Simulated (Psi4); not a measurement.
# LiBr (SMILES [Li][Br]): B3LYP/6-31G(d) (spherical functions)

Aim: the vertical ionisation energy of LiBr at B3LYP/6-31G* (spherical functions), from 2 runs. 

The calculation is run with Psi4 1.11.

### 1 The molecule

LiBr: 2 atoms, total charge 0, spin state singlet. As SMILES, `[Li][Br]`. The coordinates come from a PBE0-D4/def2-TZVP relaxation.

Bond lengths: Li1–Br2 2.172 Å.

### 2 Energy and gradient at B3LYP/6-31G(d) (spherical functions)

Input file run.py:

```python
import numpy as np
from ase.calculators.psi4 import Psi4
from ase import Atoms

a = Atoms(['Li', 'Br'], positions=[
    [-0.910300, 0.277700, -0.476100],
    [0.939700, -0.337900, 0.480100],
])
calc = Psi4(atoms=a, method='b3lyp', basis='6-31G*', memory='1600MB', num_threads=1, charge=0, multiplicity=1, label='calc', reference='rks')
calc.psi4.set_options({'puream': True, 'e_convergence': 1e-09, 'd_convergence': 1e-08, 'scf_type': 'pk', 'dft_radial_points': 99, 'dft_spherical_points': 590})
a.calc = calc

forces = a.get_forces()
print(f'energy: {a.get_potential_energy():.6f} eV')
print('forces / eV A^-1')
print(np.round(forces, 5))
```

Run with:

```bash
$ python run.py
```

calc.dat:

```text
[...]
  Running in c1 symmetry.
[...]
  Nuclear repulsion =   25.586658977601275
[...]
  Multiplicity = 1
[...]
  Nalpha       = 19
  Nbeta        = 19
[...]
    Number of basis functions: 46
[...]
   @RKS iter   1: -2581.07625294318768   -1.31914e+00   3.30922e-02 DIIS/ADIIS
[...]
   @RKS iter   9: -2581.47663944504302   -1.45519e-11   7.73083e-09 DIIS
[...]
    Orbital Energies [Eh]
    ---------------------
    Doubly Occupied:
       1A   -482.732494     2A    -62.428465     3A    -56.245523
       4A    -56.245241     5A    -56.245241     6A     -8.624800
       7A     -6.447449     8A     -6.445670     9A     -6.445670
      10A     -2.542920    11A     -2.542229    12A     -2.542229
      13A     -2.540803    14A     -2.540803    15A     -2.050064
      16A     -0.684386    17A     -0.264680    18A     -0.237953
      19A     -0.237953
[...]
  @RKS Final Energy: -2581.47663944504302
   => Energetics <=
    Nuclear Repulsion Energy =             25.5866589776012745
    One-Electron Energy =               -3645.4010290513369910
    Two-Electron Energy =                1113.3373751754611476
    DFT Exchange-Correlation Energy =     -74.9996445467683088
    Empirical Dispersion Energy =           0.0000000000000000
    VV10 Nonlocal Energy =                  0.0000000000000000
    Total Energy =                      -2581.4766394450425651
[...]
 Multipole Moments:
 ------------------------------------------------------------------------------------
     Multipole            Electronic (a.u.)      Nuclear  (a.u.)        Total (a.u.)
 ------------------------------------------------------------------------------------
 L = 1.  Multiply by 2.5417464519 to convert [e a0] to [Debye]
 Dipole X            :         -2.6987710            0.3582107           -2.3405604
 Dipole Y            :          0.8980343           -0.1191970            0.7788373
 Dipole Z            :         -1.3948999            0.1851465           -1.2097534
 Magnitude           :                                                    2.7474195
[...]
  -Total Gradient:
     Atom            X                  Y                   Z
    ------   -----------------  -----------------  -----------------
       1        0.003599077360    -0.001197617310     0.001860236633
       2       -0.003612789510     0.001202180135    -0.001867323997
[...]
```

Standard output:

```text
energy: -70245.557349 eV
forces / eV A^-1
[[-0.18507  0.06158 -0.09566]
 [ 0.18578 -0.06182  0.09602]]
```


### 3 The doublet cation: the energy at UB3LYP/6-31G(d) (spherical functions)

Input file brli.xyz:

```xyz
2
BrLi
Li    -0.910300     0.277700    -0.476100
Br     0.939700    -0.337900     0.480100
```

Input file calc.py:

```python
import psi4

psi4.set_memory(1600000000)
psi4.set_num_threads(1)
psi4.set_output_file('run.log', False)

with open('brli.xyz') as f:
    atoms = ''.join(f.readlines()[2:])
m = psi4.geometry('1 2\n' + atoms + 'symmetry c1\nno_reorient\nno_com')

options = {'basis': '6-31G*', 'reference': 'uks', 'puream': True, 'e_convergence': 1e-09, 'd_convergence': 1e-08, 'scf_type': 'pk', 'dft_radial_points': 99, 'dft_spherical_points': 590, 'maxiter': 100}
psi4.set_options(options)

energy_value, wavefunction = psi4.energy('b3lyp', return_wfn=True)
psi4.oeprop(wavefunction, 'WIBERG_LOWDIN_INDICES', 'DIPOLE', 'MAYER_INDICES', title='B3LYP')
print(f'b3lyp energy: {energy_value:.10f} Eh')
```

Run with:

```bash
$ python calc.py
```

run.log:

```text
[...]
  Running in c1 symmetry.
[...]
  Nuclear repulsion =   25.586658977601275
[...]
  Multiplicity = 2
[...]
  Nalpha       = 19
  Nbeta        = 18
[...]
    Number of basis functions: 46
[...]
   @UKS iter   1: -2580.88563730549731   -1.12852e+00   3.05980e-02 ADIIS/DIIS
[...]
   @UKS iter   9: -2581.12743312063913    4.54747e-13   8.96757e-10 DIIS
[...]
   @S^2 Observed:                7.515626448E-01
[...]
    Orbital Energies [Eh]
    ---------------------
    Alpha Occupied:
       1A   -483.088523     2A    -62.783310     3A    -56.605799
       4A    -56.598498     5A    -56.598060     6A     -8.980904
       7A     -6.816853     8A     -6.796599     9A     -6.794238
      10A     -2.908344    11A     -2.903974    12A     -2.902060
      13A     -2.887389    14A     -2.887296    15A     -2.292516
      16A     -1.037260    17A     -0.600925    18A     -0.580292
      19A     -0.552092
    Alpha Virtual:
      20A     -0.224362    21A     -0.173012    22A     -0.168211
      23A     -0.130356    24A     -0.051455    25A     -0.047419
[...]
  @UKS Final Energy: -2581.12743312063913
   => Energetics <=
    Nuclear Repulsion Energy =             25.5866589776012745
    One-Electron Energy =               -3632.4448468812561259
    Two-Electron Energy =                1100.5105502214678381
    DFT Exchange-Correlation Energy =     -74.7797954384518562
    Empirical Dispersion Energy =           0.0000000000000000
    VV10 Nonlocal Energy =                  0.0000000000000000
    Total Energy =                      -2581.1274331206386705
[...]
 Multipole Moments:
 ------------------------------------------------------------------------------------
     Multipole            Electronic (a.u.)      Nuclear  (a.u.)        Total (a.u.)
 ------------------------------------------------------------------------------------
 L = 1.  Multiply by 2.5417464519 to convert [e a0] to [Debye]
 Dipole X            :        -58.0220811           56.9914943           -1.0305868
 Dipole Y            :         21.0698128          -20.7745152            0.2952976
 Dipole Z            :        -29.5981697           29.0549171           -0.5432526
 Magnitude           :                                                    1.2018457
[...]
```

Standard output:

```text
b3lyp energy: -2581.1274331206 Eh
```


### 4 What came out

Level: B3LYP/6-31G* (spherical functions).

| quantity | value |
| --- | --- |
| singlet LiBr: total energy | -2581.47664 Eh |
| singlet LiBr: dipole moment | 6.98 D |
| singlet LiBr: HOMO energy | -6.48 eV |
| singlet LiBr: LUMO energy | -1.68 eV |
| singlet LiBr: HOMO–LUMO gap | 4.80 eV |
| singlet LiBr: largest force on an atom | 0.218 eV/Å |
| doublet cation: total energy | -2581.12743 Eh |
| doublet cation: HOMO energy (highest over α and β) | -14.64 eV |
| doublet cation: LUMO energy (lowest over α and β) | -12.63 eV |
| doublet cation: ⟨S²⟩ | 0.752 |
| vertical ionisation energy (to the doublet cation) | 9.502 eV |

What this shows: Removing an electron at fixed nuclei costs 9.50 eV (917 kJ/mol). The negative HOMO energy of the first species, 6.48 eV, lies 3.03 eV below that difference.

Of two timed runs behind this (inputs of 2 atoms), the shorter needed 3.3 s of wall time and the longer 3.9 s, on one thread of Intel Xeon 6975P-C (Granite Rapids). The hosts were shared, so the times are rough.
